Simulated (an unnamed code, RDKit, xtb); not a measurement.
# Isomers of C5H7NSSi, a sample narrowed down

A sample of isomers of C5H7NSSi is drawn. Aim: find which of them has the lowest free energy at 298.15 K, then its properties. The sample is small against all isomers, and the most stable one of this formula need not be in it.

The funnel: GFN2-xTB relaxations, single points with a density functional, relaxations at PBE0-D3(BJ)/def2-SVP, harmonic vibrations (at GFN2-xTB), and a last energy at a higher level. All values are calculated.

## Step 1: Possible bonding patterns

Isomers were taken from a list of plausible structures; this is a sample, not all of them. That gives 12 candidates.

| label | SMILES | spin |
| --- | --- | --- |
| c024 | C=N[SiH2]c1cccs1 | singlet |
| c065 | C#CC#C[Si@H](N)SC | singlet |
| c096 | CCC(=C=S)[SiH2]C#N | singlet |
| c182 | C=C[SiH2]c1nccs1 | singlet |
| c205 | CSC1=CC[Si@@H]1C#N | singlet |
| c238 | N#CC(=C=S)CC[SiH3] | singlet |
| c293 | N#CC1=C(S[SiH3])CC1 | singlet |
| c317 | C=C[SiH2]c1cnsc1 | singlet |
| c478 | c1csc([C@@H]2C[SiH2]2)n1 | singlet |
| c744 | C=Cc1sncc1[SiH3] | singlet |
| c831 | C#CC(=C=S)N(C)[SiH3] | singlet |
| c946 | C=CC(=S)C[SiH2]C#N | singlet |

Candidates are built by distance geometry, with a force field where one applies, in up to four conformers (letters a to d).

## Step 2: Cheap relaxation of all starts

All 26 starts are relaxed the same way. One of them, c205a (taken from a list of plausible isomers, embedded by distance geometry and MMFF94), in full:

File start.xyz:

```xyz
15
c205a
C     -0.200661    -2.320802    -1.043606
C     -1.132799     0.234081    -0.665796
C     -0.871239     0.224345     0.642849
C     -1.506440     1.539166     1.039951
C     -3.884533     1.837400    -0.982094
N     -5.041020     1.835725    -1.188549
S     -0.791195    -0.913558    -1.988947
Si    -2.032380     1.864254    -0.672542
H      0.680950    -2.123193    -0.502686
H     -0.991250    -2.677834    -0.310059
H     -0.048988    -3.156106    -1.726356
H     -0.298982    -0.496595     1.214625
H     -2.329746     1.429957     1.840874
H     -0.806958     2.348966     1.478324
H     -1.297187     2.940626    -1.367878
```

Run with:

```console
$ xtb start.xyz --gfn 2 --opt
```

Log (excerpt; [...] marks lines left out):

```text
* xtb version 6.7.1
[...]
          :  # basis functions                  51          :
[...]
          :  # electrons                        42          :
[...]
          :  Hamiltonian                  GFN2-xTB          :
[...]
          :  net charge                          0          :
          :  unpaired electrons                  0          :
[...]
   *** convergence criteria satisfied after 14 iterations ***
[...]
   *** GEOMETRY OPTIMIZATION CONVERGED AFTER 13 ITERATIONS ***
[...]
   *** convergence criteria satisfied after 3 iterations ***
[...]
         ::                     SUMMARY                     ::
         :::::::::::::::::::::::::::::::::::::::::::::::::::::
         :: total energy             -22.047253455647 Eh    ::
         :: gradient norm              0.000595003656 Eh/a0 ::
         :: HOMO-LUMO gap              2.570899592268 eV    ::
         ::.................................................::
         :: SCC energy               -22.380591571823 Eh    ::
         :: -> isotropic ES            0.024662773152 Eh    ::
         :: -> anisotropic ES          0.002144549337 Eh    ::
         :: -> anisotropic XC          0.027348624284 Eh    ::
         :: -> dispersion             -0.012349727060 Eh    ::
         :: repulsion energy           0.333338116176 Eh    ::
         :: add. restraining           0.000000000000 Eh    ::
         :: total charge               0.000000000000 e     ::
         :::::::::::::::::::::::::::::::::::::::::::::::::::::
[...]
        21        2.0000           -0.3592948              -9.7769 (HOMO)
        22                         -0.2648160              -7.2060 (LUMO)
[...]
     #   Z          covCN         q      C6AA      α(0)
     1   6          3.744    -0.047    21.497     6.614
     2   6          2.908    -0.072    29.793     8.950
     3   6          3.311    -0.056    27.310     8.341
     4   6          3.773    -0.153    23.480     6.905
     5   6          1.790     0.010    30.955     8.992
     6   7          0.911    -0.187    25.058     7.240
     7  16          1.971    -0.173   148.381    20.502
     8  14          3.962     0.486    97.036    18.838
     9   1          0.925     0.052     2.297     2.370
    10   1          0.925     0.053     2.278     2.360
    11   1          0.925     0.058     2.228     2.334
    12   1          0.926     0.019     2.742     2.589
    13   1          0.924     0.032     2.552     2.498
    14   1          0.925     0.025     2.651     2.546
[...]
     #   Z sym  total        # sym  WBO       # sym  WBO       # sym  WBO
 ---------------------------------------------------------------------------
     1   6      3.979 --     7      1.004     9      0.984    10      0.984
                            11      0.982
     2   6      3.928 --     3      1.809     7      1.086     8      0.868
     3   6      3.984 --     2      1.809     4      1.032    12      0.967
                             7      0.130
     4   6      3.983 --     3      1.032    14      0.973    13      0.971
                             8      0.865
     5   6      3.891 --     6      2.924     8      0.853
     6   7      3.030 --     5      2.924
     7  16      2.290 --     2      1.086     1      1.004     3      0.130
     8  14      3.590 --    15      0.869     2      0.868     4      0.865
                             5      0.853
     9   1      0.997 --     1      0.984
[...]
molecular dipole:
                 x           y           z       tot (Debye)
 q only:        0.773       0.266       0.274
   full:        1.475      -0.073       0.812       4.284
molecular quadrupole (traceless):
[...]
          | TOTAL ENERGY              -22.047253455647 Eh   |
          | GRADIENT NORM               0.000595003656 Eh/α |
          | HOMO-LUMO GAP               2.570899592268 eV   |
           -------------------------------------------------
[...]
```

## Step 3: Distinct minima at GFN2-xTB

26 of the 26 relaxations converged; 1 ended on a minimum already found. 25 distinct structures remain, the lowest 22 here:

| label | start | SMILES after | spin | energy (kcal/mol) |
| --- | --- | --- | --- | --- |
| c744b | drawn | C=Cc1sncc1[SiH3] | singlet | 0.0 |
| c744a | drawn | C=Cc1sncc1[SiH3] | singlet | 1.4 |
| c024a | drawn | C=N[SiH2]c1cccs1 | singlet | 2.5 |
| c024b | drawn | C=N[SiH2]c1cccs1 | singlet | 3.3 |
| c293a | drawn | N#CC1=C(S[SiH3])CC1 | singlet | 8.1 |
| c478b | drawn | c1csc([C@@H]2C[SiH2]2)n1 | singlet | 8.5 |
| c478a | drawn | c1csc([C@@H]2C[SiH2]2)n1 | singlet | 8.9 |
| c182a | drawn | C=C[SiH2]c1nccs1 | singlet | 13.9 |
| c317a | drawn | C=C[SiH2]c1cnsc1 | singlet | 16.2 |
| c317b | drawn | C=C[SiH2]c1cnsc1 | singlet | 16.5 |
| c317c | drawn | C=C[SiH2]c1cnsc1 | singlet | 16.5 |
| c238b | drawn | N#CC(=C=S)CC[SiH3] | singlet | 33.4 |
| c238a | drawn | N#CC(=C=S)CC[SiH3] | singlet | 33.5 |
| c238c | drawn | N#CC(=C=S)CC[SiH3] | singlet | 33.9 |
| c831b | drawn | C#CC(=C=S)N(C)[SiH3] | singlet | 36.4 |
| c096a | drawn | CCC(=C=S)[SiH2]C#N | singlet | 37.3 |
| c831a | drawn | C#CC(=C=S)N(C)[SiH3] | singlet | 37.6 |
| c946d | drawn | C=CC(=S)C[SiH2]C#N | singlet | 40.7 |
| c946a | drawn | C=CC(=S)C[SiH2]C#N | singlet | 40.9 |
| c065c | drawn | C#CC#C[Si@H](N)SC | singlet | 40.9 |
| c946b | drawn | C=CC(=S)C[SiH2]C#N | singlet | 40.9 |
| c065d | drawn | C#CC#C[Si@H](N)SC | singlet | 41.0 |

## Step 4: Second filter: single points

A choice of the minima (the low ones first, few conformers of a pattern, up to a cap) and the lowest that fell apart get a single point at r2SCAN-D4/def2-SVP on the tight-binding geometry, and one at HF/STO-3G for comparison. The lowest singlets are also tried as triplets at the same geometry (label ending in t). The first, c744b:

File input.yaml:

```yaml
crystal:
  periodic: [false, false, false]
  atoms:
    - {symbol: C, position_ang: [-2.882091, -1.639022, -1.830162]}
    - {symbol: C, position_ang: [-2.354615, -0.538163, -1.303366]}
    - {symbol: C, position_ang: [-1.395808, -0.525233, -0.234194]}
    - {symbol: C, position_ang: [0.090831, 0.118165, 1.360184]}
    - {symbol: C, position_ang: [-0.784253, 0.568128, 0.349322]}
    - {symbol: N, position_ang: [0.163282, -1.170916, 1.554470]}
    - {symbol: S, position_ang: [-0.818781, -1.973070, 0.533353]}
    - {symbol: Si, position_ang: [-1.052233, 2.367146, -0.109262]}
    - {symbol: H, position_ang: [-3.596481, -1.596360, -2.633049]}
    - {symbol: H, position_ang: [-2.614268, -2.618531, -1.468503]}
    - {symbol: H, position_ang: [-2.632049, 0.439971, -1.676402]}
    - {symbol: H, position_ang: [0.696874, 0.761352, 1.975324]}
    - {symbol: H, position_ang: [-0.158207, 3.176153, 0.717472]}
    - {symbol: H, position_ang: [-2.450938, 2.723169, 0.145216]}
    - {symbol: H, position_ang: [-0.745861, 2.553269, -1.529524]}
basis:
  gaussian: {orbitals: def2-SVP}
hamiltonian: {xc: r2scan, dispersion: d4}
scf: {lower_state_search: off}
```

Run with:

```console
$ dft run input.yaml --threads 4 --pin off --max-ram 7830MiB --events-out events.jsonl --progress --plain --runs-dir runs
```

Log (excerpt; [...] marks lines left out):

```text
Warning: RAYON_NUM_THREADS=4 ignored (pool sized by the plan → 4); use --threads N
Functional definition: r2SCAN
  name "r2SCAN"
[...]
1769 factors; their error is unknown
[...]
mean field -25484.56362833 eV, -936.5404392836 hartree, gradient 6.7e-6 eV, S^2 0.000000; 0 other end points of the search recorded, 0 dependent functions left out
reference -25484.56363949 eV, -936.5404396937 hartree; 37, 37 occupied and 118, 118 virtual orbitals, 1769 factors
Total energy: -25484.69405501 eV, -936.5452323757 hartree
Checks for a lower state left out: stability, starts, cluster_reference, orbital_swaps, neighbouring_geometries, increment
```

Run time: 2.5 s. Hardware: 4 threads of Arm Neoverse V1, shared host; peak memory 0.22 GiB.

Relative energies in kcal/mol, each column from its lowest structure that stays in one piece:

| label | SMILES | spin | GFN2-xTB | HF/STO-3G | r2SCAN-D4/def2-SVP |
| --- | --- | --- | --- | --- | --- |
| c024b | C=N[SiH2]c1cccs1 | singlet | 3.3 | 1.7 | 0.0 |
| c024a | C=N[SiH2]c1cccs1 | singlet | 2.5 | 3.5 | 1.3 |
| c182a | C=C[SiH2]c1nccs1 | singlet | 13.9 | 3.8 | 8.8 |
| c744b | C=Cc1sncc1[SiH3] | singlet | 0.0 | 9.7 | 12.0 |
| c478b | c1csc([C@@H]2C[SiH2]2)n1 | singlet | 8.5 | 16.2 | 12.8 |
| c317a | C=C[SiH2]c1cnsc1 | singlet | 16.2 | 7.9 | 12.9 |
| c744a | C=Cc1sncc1[SiH3] | singlet | 1.4 | 11.9 | 12.9 |
| c317b | C=C[SiH2]c1cnsc1 | singlet | 16.5 | 7.7 | 13.2 |
| c478a | c1csc([C@@H]2C[SiH2]2)n1 | singlet | 8.9 | 17.9 | 14.3 |
| c293a | N#CC1=C(S[SiH3])CC1 | singlet | 8.1 | 0.0 | 20.8 |
| c024bt | C=N[SiH2]c1cccs1 | triplet | – | – | 75.9 |
| c182at | C=C[SiH2]c1nccs1 | triplet | – | – | 93.3 |

Measured from c024b, GFN2-xTB misplaces c293a by 16 kcal/mol against r2SCAN-D4/def2-SVP, so minima dropped on its energies alone could hide the lowest isomer.

## Step 5: Third filter: density-functional geometries

5 candidates are relaxed at PBE0-D3(BJ)/def2-SVP (chosen among the lowest in one piece, one conformer a pattern). The first, c024b:

File input.yaml:

```yaml
crystal:
  periodic: [false, false, false]
  atoms:
    - {symbol: C, position_ang: [1.572498, -2.497666, -3.610665]}
    - {symbol: C, position_ang: [-0.084761, -0.996790, -0.919136]}
    - {symbol: C, position_ang: [-1.090309, -0.163197, -0.525041]}
    - {symbol: C, position_ang: [-0.658564, 1.132046, -0.169098]}
    - {symbol: C, position_ang: [0.684295, 1.282236, -0.298198]}
    - {symbol: N, position_ang: [0.741310, -3.138587, -2.938186]}
    - {symbol: S, position_ang: [1.436680, -0.157771, -0.854565]}
    - {symbol: Si, position_ang: [-0.172702, -2.777678, -1.518935]}
    - {symbol: H, position_ang: [1.893388, -1.472769, -3.396620]}
    - {symbol: H, position_ang: [2.030430, -2.966849, -4.478360]}
    - {symbol: H, position_ang: [-1.553069, -3.059470, -1.903119]}
    - {symbol: H, position_ang: [0.385525, -3.676212, -0.509758]}
    - {symbol: H, position_ang: [-2.118484, -0.477082, -0.489593]}
    - {symbol: H, position_ang: [-1.316221, 1.914101, 0.165091]}
    - {symbol: H, position_ang: [1.284359, 2.149950, -0.106246]}
basis:
  gaussian:
    orbitals: def2-SVP
hamiltonian:
  xc: pbe0
  dispersion: d3bj
scf:
  lower_state_search: "off"
relax:
  f_tol: 0.006
```

Run with:

```console
$ dft run input.yaml --threads 4 --pin off --max-ram 7830MiB --events-out events.jsonl --progress --plain --runs-dir runs
```

Log (excerpt; [...] marks lines left out):

```text
Warning: RAYON_NUM_THREADS=4 ignored (pool sized by the plan → 4); use --threads N
[...]
Functional definition: PBE0
  name "PBE0"
[...]
1724 factors; integrals over basis functions are off by at most 5.1e-4 eV
[...]
mean field -25475.38395937 eV, -936.2030926715 hartree, gradient 3.1e-6 eV, S^2 0.000000; 0 other end points of the search recorded, 0 dependent functions left out
[...]
reference -25475.38399079 eV, -936.2030938262 hartree; 37, 37 occupied and 118, 118 virtual orbitals, 1724 factors
relax step   1: F+E_penalty+E_count = -25475.81029411 eV  Δ(F+E_penalty+E_count) = +0.000e0 eV  max|allowed force component| = 7.350e-1 eV/Å  Δτ_max = 0.0000 Å  (18 SCF iters, accepted)
[...]
relax step   6: F+E_penalty+E_count = -25475.93557670 eV  Δ(F+E_penalty+E_count) = -1.023e-2 eV  max|allowed force component| = 1.759e-1 eV/Å  Δτ_max = 0.1470 Å  (21 SCF iters, accepted)
[...]
Atom 6 at     1.493382    -0.337916    -0.292125 Å, force    -0.000206    -0.000539    -0.000026 eV/Å
Atom 7 at    -0.046518    -2.878945    -1.365585 Å, force    -0.000464    -0.000207    -0.001408 eV/Å
Atom 8 at     1.437904    -1.260664    -3.345341 Å, force     0.000530     0.000092     0.000301 eV/Å
Atom 9 at     1.739969    -2.613089    -4.605679 Å, force    -0.001089    -0.000292     0.000084 eV/Å
Atom 10 at    -1.485167    -3.251186    -1.469210 Å, force    -0.000117     0.000326     0.000280 eV/Å
Atom 11 at     0.653290    -3.759584    -0.388401 Å, force     0.000218    -0.000038     0.000706 eV/Å
Atom 12 at    -2.007280    -0.414151    -1.156262 Å, force    -0.000190     0.000080     0.000094 eV/Å
Atom 13 at    -1.256246     1.998519    -0.388349 Å, force    -0.000231     0.000144     0.000019 eV/Å
Atom 14 at     1.312626     2.049517     0.240200 Å, force    -0.000067     0.000208    -0.000182 eV/Å
Dipole moment:     0.001481     0.477374    -0.014657 e Å
Checks for a lower state left out: stability, starts, cluster_reference, orbital_swaps, neighbouring_geometries, increment
```

Run time: 56 s. Hardware: 4 threads of Arm Neoverse V1, shared host; peak memory 0.43 GiB.

Energy change by step (eV): 0.0000, -0.0958, -0.0951, -0.1080, -0.1151, -0.1253, -0.1292, -0.1339, -0.1363, -0.1387, -0.1401, -0.1406, -0.1409, -0.1411, -0.1411, -0.1411, -0.1412, -0.1413, -0.1413, -0.1413.

After the run. Bond lengths: C2–C3 1.382 Å, C3–C4 1.420 Å, C4–C5 1.372 Å, C1–N6 1.262 Å, C2–S7 1.729 Å, C5–S7 1.713 Å, C2–Si8 1.868 Å, N6–Si8 1.757 Å, C1–H9 1.112 Å, C1–H10 1.107 Å, Si8–H11 1.490 Å, Si8–H12 1.490 Å, C3–H13 1.092 Å, C4–H14 1.091 Å, C5–H15 1.090 Å. Some angles: C2–C3–C4 113.7°, C3–C2–S7 109.7°, C3–C2–Si8 127.4°, S7–C2–Si8 122.8°, C3–C4–C5 112.2°, C4–C5–S7 111.4°, C1–N6–Si8 125.5°, C2–S7–C5 92.9°, C2–Si8–N6 113.9°, C2–C3–H13 122.6°.

## Step 6: Ranking at PBE0-D3(BJ)/def2-SVP

| label | spin | r2SCAN-D4/def2-SVP (kcal/mol) | PBE0-D3(BJ)/def2-SVP, relaxed (kcal/mol) | time |
| --- | --- | --- | --- | --- |
| c024b | singlet | 0.0 | 0.0 | 56 s |
| c182a | singlet | 8.8 | 9.3 | 2 min |
| c478b | singlet | 12.8 | 12.9 | 32 s |
| c744b | singlet | 12.0 | 13.8 | 28 s |
| c317a | singlet | 12.9 | 14.1 | 96 s |

c024b: Bond lengths: C2–C3 1.382 Å, C3–C4 1.420 Å, C4–C5 1.372 Å, C1–N6 1.262 Å, C2–S7 1.729 Å, C5–S7 1.713 Å, C2–Si8 1.868 Å, N6–Si8 1.757 Å, C1–H9 1.112 Å, C1–H10 1.107 Å, Si8–H11 1.490 Å, Si8–H12 1.490 Å, C3–H13 1.092 Å, C4–H14 1.091 Å, C5–H15 1.090 Å. Some angles: C2–C3–C4 113.7°, C3–C2–S7 109.7°, C3–C2–Si8 127.4°, S7–C2–Si8 122.8°, C3–C4–C5 112.2°, C4–C5–S7 111.4°, C1–N6–Si8 125.5°, C2–S7–C5 92.9°, C2–Si8–N6 113.9°, C2–C3–H13 122.6°.

c182a: Bond lengths: C1–C2 1.338 Å, C4–C5 1.372 Å, C3–N6 1.308 Å, C4–N6 1.360 Å, C3–S7 1.742 Å, C5–S7 1.711 Å, C2–Si8 1.865 Å, C3–Si8 1.883 Å, C1–H9 1.096 Å, C1–H10 1.096 Å, C2–H11 1.098 Å, Si8–H12 1.495 Å, Si8–H13 1.493 Å, C4–H14 1.092 Å, C5–H15 1.089 Å. Some angles: C1–C2–Si8 123.6°, C4–C5–S7 109.6°, C5–C4–N6 115.5°, C3–N6–C4 111.8°, N6–C3–S7 113.4°, N6–C3–Si8 122.6°, S7–C3–Si8 124.0°, C3–S7–C5 89.7°, C2–Si8–C3 109.6°, C1–C2–H11 118.7°.

c478b: Bond lengths: C1–C2 1.366 Å, C3–C4 1.468 Å, C4–C5 1.536 Å, C1–N6 1.364 Å, C3–N6 1.303 Å, C2–S7 1.723 Å, C3–S7 1.745 Å, C4–Si8 1.893 Å, C5–Si8 1.851 Å, C1–H9 1.092 Å, C2–H10 1.088 Å, C4–H11 1.095 Å, C5–H12 1.095 Å, C5–H13 1.095 Å, Si8–H14 1.484 Å, Si8–H15 1.480 Å. Some angles: C1–C2–S7 109.4°, C2–C1–N6 115.9°, C3–C4–C5 117.0°, C3–C4–Si8 118.4°, C5–C4–Si8 64.4°, C4–C3–N6 124.6°, C4–C3–S7 121.6°, N6–C3–S7 113.8°, C4–C5–Si8 67.2°, C1–N6–C3 111.5°.

c744b: Bond lengths: C1–C2 1.339 Å, C2–C3 1.454 Å, C3–C5 1.390 Å, C4–C5 1.429 Å, C4–N6 1.311 Å, C3–S7 1.726 Å, N6–S7 1.655 Å, C5–Si8 1.872 Å, C1–H9 1.092 Å, C1–H10 1.095 Å, C2–H11 1.096 Å, C4–H12 1.095 Å, Si8–H13 1.492 Å, Si8–H14 1.495 Å, Si8–H15 1.495 Å. Some angles: C1–C2–C3 126.1°, C2–C3–C5 127.4°, C2–C3–S7 124.0°, C5–C3–S7 108.6°, C3–C5–C4 109.2°, C3–C5–Si8 126.1°, C4–C5–Si8 124.7°, C5–C4–N6 117.6°, C4–N6–S7 109.3°, C3–S7–N6 95.3°.

## Step 7: Harmonic analysis of the finalists

The lowest few in one piece go on as finalists (c744b, c317a drop out). In this search the thermal terms come from GFN2-xTB at its own nearest minimum. The first, c024b:

File start.xyz:

```xyz
15
c024b
C      1.300713    -2.326188    -3.631322
C      0.031569    -1.093299    -0.823458
C     -0.989399    -0.162707    -0.850722
C     -0.589134     1.136846    -0.440051
C      0.740968     1.189719    -0.108247
N      0.697698    -3.182607    -2.927875
S      1.493382    -0.337916    -0.292125
Si    -0.046518    -2.878945    -1.365585
H      1.437904    -1.260664    -3.345341
H      1.739969    -2.613089    -4.605679
H     -1.485167    -3.251186    -1.469210
H      0.653290    -3.759584    -0.388401
H     -2.007280    -0.414151    -1.156262
H     -1.256246     1.998519    -0.388349
H      1.312626     2.049517     0.240200
```

Run with:

```console
$ xtb start.xyz --gfn 2 --ohess tight
```

Log (excerpt; [...] marks lines left out):

```text
* xtb version 6.7.1
[...]
          :  # basis functions                  51          :
[...]
          :  # electrons                        42          :
[...]
          :  Hamiltonian                  GFN2-xTB          :
[...]
          :  net charge                          0          :
          :  unpaired electrons                  0          :
[...]
   *** convergence criteria satisfied after 14 iterations ***
[...]
   *** GEOMETRY OPTIMIZATION CONVERGED AFTER 28 ITERATIONS ***
[...]
   *** convergence criteria satisfied after 3 iterations ***
[...]
         ::                     SUMMARY                     ::
         :::::::::::::::::::::::::::::::::::::::::::::::::::::
         :: total energy             -22.126621539489 Eh    ::
         :: gradient norm              0.000198973582 Eh/a0 ::
         :: HOMO-LUMO gap              2.719507447290 eV    ::
         ::.................................................::
         :: SCC energy               -22.451957654565 Eh    ::
         :: -> isotropic ES            0.020454239607 Eh    ::
         :: -> anisotropic ES          0.004694471739 Eh    ::
         :: -> anisotropic XC          0.017565177074 Eh    ::
         :: -> dispersion             -0.013834776371 Eh    ::
         :: repulsion energy           0.325336115076 Eh    ::
         :: add. restraining           0.000000000000 Eh    ::
         :: total charge              -0.000000000000 e     ::
         :::::::::::::::::::::::::::::::::::::::::::::::::::::
[...]
        21        2.0000           -0.3709010             -10.0927 (HOMO)
        22                         -0.2709609              -7.3732 (LUMO)
[...]
molecular dipole:
                 x           y           z       tot (Debye)
 q only:        0.013      -0.185      -0.174
   full:       -0.033       0.456      -0.054       1.170
molecular quadrupole (traceless):
[...]
          | TOTAL ENERGY              -22.126621539491 Eh   |
          | TOTAL ENTHALPY            -22.015164384334 Eh   |
          | TOTAL FREE ENERGY         -22.060143471126 Eh   |
          | GRADIENT NORM               0.000198856678 Eh/α |
[...]
```

## Step 8: Thermal terms of the finalists

As xtb prints them, at 298.15 K, with its own treatment of low modes:

| label | SMILES | spin | lowest mode (cm⁻¹) | zero-point (kcal/mol) | G − E (kcal/mol) |
| --- | --- | --- | --- | --- | --- |
| c024b | C=N[SiH2]c1cccs1 | singlet | 26 | 63.5 | 41.7 |
| c182a | C=C[SiH2]c1nccs1 | singlet | 16 | 63.5 | 41.4 |
| c478b | c1csc([C@@H]2C[SiH2]2)n1 | singlet | 53 | 64.8 | 43.8 |

(Part 1 of 2 ends here.)
